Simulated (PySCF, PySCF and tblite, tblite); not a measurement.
# C7H12O4: conformers and averaged spectra, part 4 of 4

PySCF and tblite. Atoms count from 0. Earlier steps stand in the parts before.

### Step 12. Shieldings, conformer 7: PBE0/6-31G*

What the job is given:

```
{"job": {"xc": "PBE0", "basis": "6-31G*", "kind": "nmr", "pop": false}, "charge": 0, "multiplicity": 1}
C      4.581187     0.227563    -0.226208
O      3.419599    -0.577718    -0.061833
C      2.257683     0.051469    -0.116411
O      2.111007     1.231648    -0.290919
C      1.094689    -0.942673     0.075863
O      1.239720    -2.124342     0.243889
O     -0.055433    -0.303739     0.026947
C     -1.239381    -1.090618     0.188329
C     -2.459947    -0.175204     0.094611
C     -2.515249     0.494272    -1.276146
C     -2.425648     0.868051     1.208462
H      4.562871     0.722096    -1.199479
H      5.429463    -0.447376    -0.153750
H      4.625580     0.989686     0.554422
H     -1.194566    -1.595647     1.159881
H     -1.257718    -1.859287    -0.592485
H     -3.343979    -0.809780     0.221723
H     -3.387381     1.139167    -1.345964
H     -2.573139    -0.250389    -2.066949
H     -1.624072     1.097094    -1.428700
H     -3.297908     1.513634     1.147319
H     -2.419516     0.389093     2.185078
H     -1.532614     1.479982     1.113615
```

Output:

```text
coarse grid: 19392 points
cycle   1  E = -574.0130710006  dE =  1.828e+00  |g| = 1.248e+00  |ddm| = 4.514e+00
cycle   2  E = -573.2348601266  dE =  7.782e-01  |g| = 2.399e+00  |ddm| = 2.553e+00
cycle   3  E = -574.2989796896  dE = -1.064e+00  |g| = 3.370e-01  |ddm| = 1.836e+00
cycle   4  E = -574.3185890395  dE = -1.961e-02  |g| = 1.380e-01  |ddm| = 3.449e-01
cycle   5  E = -574.3219252044  dE = -3.336e-03  |g| = 2.960e-02  |ddm| = 1.024e-01
cycle   6  E = -574.3221164836  dE = -1.913e-04  |g| = 7.408e-03  |ddm| = 2.825e-02
cycle   7  E = -574.3221270421  dE = -1.056e-05  |g| = 2.921e-03  |ddm| = 6.907e-03
cycle   8  E = -574.3221283337  dE = -1.292e-06  |g| = 1.400e-03  |ddm| = 2.808e-03
final grid: 187752 points
cycle   9  E = -574.2247573296  dE = -2.263e-05  |g| = 1.581e-02  |ddm| = 3.047e-02
cycle  10  E = -574.2246953535  dE =  6.198e-05  |g| = 2.406e-02  |ddm| = 2.820e-02
cycle  11  E = -574.2248065594  dE = -1.112e-04  |g| = 3.911e-03  |ddm| = 1.760e-02
cycle  12  E = -574.2248095762  dE = -3.017e-06  |g| = 5.268e-04  |ddm| = 2.930e-03
cycle  13  E = -574.2248096255  dE = -4.926e-08  |g| = 1.618e-04  |ddm| = 4.796e-04
cycle  14  E = -574.2248096303  dE = -4.839e-09  |g| = 5.985e-05  |ddm| = 1.672e-04
cycle  15  E = -574.2248096308  dE = -5.525e-10  |g| = 3.173e-05  |ddm| = 6.537e-05
cycle  16  E = -574.2248096310  dE = -1.946e-10  |g| = 5.125e-06  |ddm| = 2.505e-05
converged SCF energy = -574.2248096310

GIAO shielding tensors (ppm)
atom      isotropic    diamagn.    paramagn.     s11        s22        s33       span
  0 C      144.393     239.698     -95.304    116.982    129.526    186.671     69.689
  1 O      166.869     391.965    -225.096     -9.233    240.260    269.580    278.813
  2 C       45.506     253.972    -208.465    -45.111     86.463     95.167    140.278
  3 O      -58.820     403.296    -462.116   -292.321   -222.589    338.449    630.770
  4 C       46.210     250.238    -204.028    -44.170     85.580     97.221    141.391
  5 O      -58.812     399.240    -458.051   -289.261   -222.033    334.860    624.121
  6 O      153.843     401.214    -247.371    -12.422    220.192    253.759    266.182
  7 C      125.975     242.774    -116.799    109.983    120.265    147.676     37.693
  8 C      166.750     239.744     -72.994    162.752    165.564    171.933      9.181
  9 C      176.651     249.380     -72.729    159.466    174.689    195.798     36.331
 10 C      176.634     249.417     -72.782    159.456    174.664    195.783     36.326
 11 H       28.427      25.790       2.636     24.733     26.601     33.947      9.213
 12 H       28.577      26.156       2.421     24.741     27.377     33.613      8.872
 13 H       28.426      25.828       2.598     24.730     26.604     33.944      9.213
 14 H       28.153      31.318      -3.165     23.690     28.952     31.818      8.128
 15 H       28.144      31.309      -3.165     23.678     28.967     31.788      8.110
 16 H       30.342      30.306       0.036     27.087     27.611     36.327      9.240
 17 H       31.376      30.838       0.538     27.030     29.396     37.701     10.671
 18 H       31.383      30.899       0.484     27.301     28.913     37.937     10.635
 19 H       30.753      31.344      -0.592     26.359     30.834     35.065      8.707
 20 H       31.374      30.872       0.503     27.030     29.394     37.700     10.670
 21 H       31.382      30.942       0.440     27.300     28.910     37.935     10.635
 22 H       30.751      31.383      -0.632     26.361     30.830     35.063      8.703
```

It took 32 s on 1 thread of Arm Neoverse V2, shared host; peak memory 0.86 GiB.

Key values: HOMO -7.52 eV, LUMO -1.25 eV; dipole 0.38 D.

### Step 13. Averages: properties at PBE0/6-31G*

What the job is given:

```
{"job": {"study": "conf", "smiles": "COC(=O)C(=O)OCC(C)C", "search": {"seed": 6705, "n_embed": 200, "ff_keep": 30, "window": 3.0, "nmax": 10, "temps": [180, 230, 298.15, 330, 400], "t_ref": 298.15, "order": 0.001}, "level": {"nmr": {"xc": "PBE0", "basis": "6-31G*"}}, "kind": "conf"}, "charge": 0, "multiplicity": 1}
C      4.581187     0.227563    -0.226208
O      3.419599    -0.577718    -0.061833
C      2.257683     0.051469    -0.116411
O      2.111007     1.231648    -0.290919
C      1.094689    -0.942673     0.075863
O      1.239720    -2.124342     0.243889
O     -0.055433    -0.303739     0.026947
C     -1.239381    -1.090618     0.188329
C     -2.459947    -0.175204     0.094611
C     -2.515249     0.494272    -1.276146
C     -2.425648     0.868051     1.208462
H      4.562871     0.722096    -1.199479
H      5.429463    -0.447376    -0.153750
H      4.625580     0.989686     0.554422
H     -1.194566    -1.595647     1.159881
H     -1.257718    -1.859287    -0.592485
H     -3.343979    -0.809780     0.221723
H     -3.387381     1.139167    -1.345964
H     -2.573139    -0.250389    -2.066949
H     -1.624072     1.097094    -1.428700
H     -3.297908     1.513634     1.147319
H     -2.419516     0.389093     2.185078
H     -1.532614     1.479982     1.113615
```

Output:

```text
conformer  sym    E(xTB)   E(DFT)   G(298.15 K)  weight  dipole/D
    1     C1      0.000    1.153    0.671   0.1799    1.681
    2     C1      0.196    1.625    1.375   0.0549    2.180
    3     C1      0.171    1.300    1.127   0.0833    3.139
    4     C1      0.327    1.503    1.435   0.0496    1.853
    5     C1      0.339    1.631    1.566   0.0398    3.226
    6     C1      0.553    1.573    1.662   0.0338    3.258
    7     Cs      1.133    0.000    0.000   0.5587    0.377

mean shielding (ppm) by class
class atoms           180 K      230 K   298.15 K      330 K      400 K
  0 C  0            144.682    144.929    145.203    145.298    145.451
  1 O  1            167.456    167.965    168.533    168.732    169.054
  2 C  2             44.916     44.387     43.783     43.568     43.218
  3 O  3            -56.893    -55.219    -53.344    -52.687    -51.624
  4 C  4             45.599     45.048     44.416     44.191     43.822
  5 O  5            -56.134    -53.611    -50.647    -49.572    -47.786
  6 O  6            153.566    153.398    153.261    153.226    153.186
  7 C  7            126.277    126.594    126.988    127.137     127.39
  8 C  8            166.694    166.622    166.524    166.485    166.417
  9 C  9,10         176.683    176.721    176.766    176.782    176.809
 10 H  11,12,13      28.479     28.481     28.484     28.486     28.488
 11 H  14,15         28.149     28.145     28.138     28.135     28.128
 12 H  16            30.317     30.299     30.281     30.275     30.267
 13 H  17,18,19      31.201     31.229      31.26     31.272      31.29
```

Wall time 4.1 min (1 thread of Arm Neoverse V2, shared host). This counts the runs that the step sums up.

The search (ETKDG and KDG, MMFF94s, GFN2-xTB) embedded 200 structures, kept 13 distinct ones after the force field and 7 after xTB; 7 were carried on (window 3.0 kcal/mol at the search's own energies). Energies: PBE0/6-31G* with D3(BJ).

Conformer by conformer (298 K):

```tsv
no.	group	mirror pair	ΔE xTB	ΔE DFT	ΔG	weight (%)	μ (D)	C0–O1–C2–O3 (°)	O1–C2–C4–O6 (°)	O5–C4–O6–C7 (°)	C4–O6–C7–C8 (°)	A, B, C (GHz)
1	C1	yes	0.00	1.15	0.67	18.0	1.68	1	-114	3	84	2.85, 0.50, 0.46
2	C1	yes	0.20	1.62	1.38	5.5	2.18	1	-102	4	109	2.86, 0.49, 0.47
3	C1	yes	0.17	1.30	1.13	8.3	3.14	-1	78	2	84	2.21, 0.55, 0.49
4	C1	yes	0.33	1.50	1.44	5.0	1.85	1	-112	5	106	2.32, 0.56, 0.53
5	C1	yes	0.34	1.63	1.57	4.0	3.23	0	-83	-2	-108	2.28, 0.54, 0.50
6	C1	yes	0.55	1.57	1.66	3.4	3.26	1	-77	-3	-105	1.80, 0.64, 0.57
7	Cs	no	1.13	0.00	0.00	55.9	0.38	0	180	0	-180	2.43, 0.52, 0.47
```

Energies in kcal/mol. ΔG holds xTB vibrations and rotation, symmetry numbers and mirror pairs.

Weights (%) by temperature:

```tsv
no.	180 K	230 K	298 K	330 K	400 K
7	84.8	71.3	55.9	50.4	41.5
1	7.5	12.9	18.0	19.6	21.9
3	3.0	5.5	8.3	9.3	10.8
2	1.4	3.2	5.5	6.4	8.0
4	1.4	3.0	5.0	5.7	7.0
5	1.0	2.3	4.0	4.7	5.9
```

Other ways of weighting, at the same temperature:

```tsv
scheme	7	1	3	2	4	5	mean μ (D)
DFT free energy	56	18	8	5	5	4	1.22
DFT energy, symmetry counted	48	14	11	6	8	6	1.45
DFT energy alone	65	9	7	4	5	4	1.10
xTB energy, symmetry counted	2	25	18	18	14	14	2.40
xTB free energy	2	37	16	18	11	10	2.24
lowest conformer only	100	0	0	0	0	0	0.38
equal weights	14	14	14	14	14	14	2.25
conformers found from three starts alone	0	63	0	19	17	0	1.81
```

Shifts against references run at the same level (¹³C TMS 196.4, ¹H TMS 32.41, ¹⁷O H2O 326.0 ppm of shielding), by class of atoms, at 298 K:

```tsv
atoms	environment	no. 7	no. 1	no. 3	average
C2	ester carbonyl carbon	150.9	154.8	154.4	152.6
C4	ester carbonyl carbon	150.2	154.1	153.8	152.0
C7	sp3 CH2 bonded to O	70.4	69.5	69.3	69.4
C0	methyl carbon bonded to O	52.0	49.6	50.8	51.2
C8	sp3 CH	29.6	29.6	29.3	29.9
C9, C10	methyl carbon	19.7	19.5	19.6	19.6
H14, H15	hydrogen on an sp3 CH2 bonded to O	4.26	4.17	4.18	4.27
H11, H12, H13	hydrogen on a methyl carbon bonded to O	3.93	3.95	3.87	3.93
H16	hydrogen on an sp3 CH	2.07	2.33	2.30	2.13
H17, H18, H19 and 3 more	hydrogen on a methyl carbon	1.24	1.04	1.00	1.15
O3	ester carbonyl oxygen	384.8	369.8	376.7	379.3
O5	ester carbonyl oxygen	384.8	369.9	370.2	376.6
O6	ester alkoxy oxygen	172.1	175.8	175.7	172.7
O1	ester alkoxy oxygen	159.1	154.4	156.9	157.4
```

Effective distances for nuclear Overhauser effects, ⟨r⁻⁶⟩^(−1/6) over all pairs of two classes (Å): H14···H16 2.53; H16···H17 2.60; H14···H17 3.10.

### Step 14. Summary of results

What follows sums up all 4 parts.

| quantity | value |
| --- | --- |
| conformers | 7; the first in weight is no. 7 (Cs), 56 % at 298 K |
| root-mean-square dipole | 1.62 D |
| averaged ¹³C shifts (PBE0/6-31G*) | 152.6, 152.0, 69.4, 51.2, 29.9, 19.6 ppm |
| averaged ¹H shifts (PBE0/6-31G*) | 4.27, 3.93, 2.13, 1.15 ppm |

What this shows: Conformer 7 leads with 56 % at 298 K, and its share goes from 85 % at 180 K to 42 % at 400 K. xTB puts no. 1 lowest, DFT no. 7. Among conformers over 5 %, C4 differs by 4.5 ppm, while the average moves by 1.8 ppm from 180 to 400 K.
